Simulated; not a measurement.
# C3H7FSi: vertical spin-state energies in Python

Which spin state of C3H7FSi lies lowest at this geometry? The task is vertical spin-state energies, for C3H7FSi. SMILES: F[SiH2]C1CC1.

Computed with an electronic-structure code through its Python package. Level of theory: r2SCAN/6-31G*.

## 1. The structure

Bond lengths: F1–Si2 1.686 Å, Si2–C3 1.878 Å, C3–C4 1.520 Å, C3–C5 1.520 Å, C4–C5 1.520 Å, Si2–H6 1.471 Å, Si2–H7 1.470 Å, C3–H8 1.110 Å, C4–H9 1.111 Å, C4–H10 1.111 Å, C5–H11 1.111 Å, C5–H12 1.111 Å. Angles (14 of 24 angles, heavy atoms first): F1–Si2–C3 109.3°, Si2–C3–C4 114.8°, Si2–C3–C5 114.8°, C4–C3–C5 60.0°, C3–C4–C5 60.0°, C3–C5–C4 60.0°, F1–Si2–H6 109.4°, F1–Si2–H7 109.4°, C3–Si2–H6 110.2°, C3–Si2–H7 109.2°, Si2–C3–H8 121.9°, C4–C3–H8 115.0°, C5–C3–H8 114.9°, C3–C4–H9 114.6°.

The script reads c3h7fsi.xyz:

```xyz
12

F     2.76260   -0.68950   -0.17580
Si    1.56840    0.42220    0.24930
C    -0.06860   -0.47390    0.46160
C    -1.30060    0.38270    0.22080
C    -0.87370   -0.64310   -0.81610
H     1.45620    1.44350   -0.80340
H     1.93310    1.07090    1.51720
H    -0.20030   -1.28450    1.20900
H    -2.19470    0.08130    0.80660
H    -1.12230    1.43440   -0.09040
H    -1.51620   -1.54860   -0.84090
H    -0.44380   -0.19550   -1.73790
```

## 2. The code

run_spin.py reads:

```python
# -*- coding: utf-8 -*-
"""Gap between spin states of C3H7FSi at one geometry."""

import dft as az

BASIS_SET = "6-31G*"
FUNCTIONAL = "r2scan"

molecule = az.Crystal.molecule_from_extxyz("c3h7fsi.xyz")

model = molecule.calculation().basis(gaussian=BASIS_SET).functional(FUNCTIONAL)
found = {}
for unpaired in [0, 2]:
    report = model.spin("collinear", total=unpaired).run().report
    s = unpaired / 2
    found[unpaired] = report["free_energy_ev"]
    print(f"2S+1 = {unpaired + 1}: E = {found[unpaired]:.5f} eV, <S^2> = {abs(report['mean_field']['state']['spin_squared']):.3f} (pure state {s * (s + 1):.2f})")
lowest = min(found, key=found.get)
for unpaired, e in found.items():
    print(f"multiplicity {unpaired + 1}: {96.485332 * (e - found[lowest]):.1f} kJ/mol above the lowest")
```

## 3. The input behind the calls

The engine receives this input (first run):

```yaml
crystal:
  periodic: [false, false, false]
  atoms:
    - { symbol: F, position_ang: [2.7626, -0.6895, -0.1758] }
    - { symbol: Si, position_ang: [1.5684, 0.4222, 0.2493] }
    - { symbol: C, position_ang: [-0.0686, -0.4739, 0.4616] }
    - { symbol: C, position_ang: [-1.3006, 0.3827, 0.2208] }
    - { symbol: C, position_ang: [-0.8737, -0.6431, -0.8161] }
    - { symbol: H, position_ang: [1.4562, 1.4435, -0.8034] }
    - { symbol: H, position_ang: [1.9331, 1.0709, 1.5172] }
    - { symbol: H, position_ang: [-0.2003, -1.2845, 1.209] }
    - { symbol: H, position_ang: [-2.1947, 0.0813, 0.8066] }
    - { symbol: H, position_ang: [-1.1223, 1.4344, -0.0904] }
    - { symbol: H, position_ang: [-1.5162, -1.5486, -0.8409] }
    - { symbol: H, position_ang: [-0.4438, -0.1955, -1.7379] }
basis:
  gaussian:
    orbitals: "6-31G*"
hamiltonian:
  xc: r2scan
magnetization:
  spin_polarized: true
  initial_magnetization: 0.0
```

## 4. Launch

Command:

```sh
> python run_spin.py
```

Standard output:

```text
2S+1 = 1: E = -13815.66974 eV, <S^2> = 0.000 (pure state 0.00)
2S+1 = 3: E = -13808.78506 eV, <S^2> = 2.007 (pure state 2.00)
multiplicity 1: 0.0 kJ/mol above the lowest
multiplicity 3: 664.3 kJ/mol above the lowest
```

Wall time 55 s (1 thread of Arm Neoverse V1, shared host); peak memory 0.3 GiB.

## 5. Inputs of later runs

The engine's inputs for the other runs:

Run 2, against run 1:

```diff
@@ -23 +23 @@
-  initial_magnetization: 0.0
+  initial_magnetization: 2.0
```

## 6. What each run gave

One row for each of the 2 runs:

```tsv
run	2S+1	energy from run 1 (eV)	<S²>	SCF cycles	CPU time (s)
1	1	0.0000	0.00	19	14
2	3	6.8847	2.01	79	40
```

## 7. Outcome

| quantity | value |
| --- | --- |
| runs compared | 2 |
| lowest | run 1 (2S+1 = 1) |
| next above it by | 6.885 eV |

In order: multiplicity 1 (+0.00 eV) and multiplicity 3 (+6.88 eV), all at the one geometry. Total energies depend on the basis set; only differences at equal settings carry meaning. The geometry is a force-field or estimated start, not a minimum of this method, and the basis set is short of its limit. All parts are taken at fixed geometry, without zero-point energy.
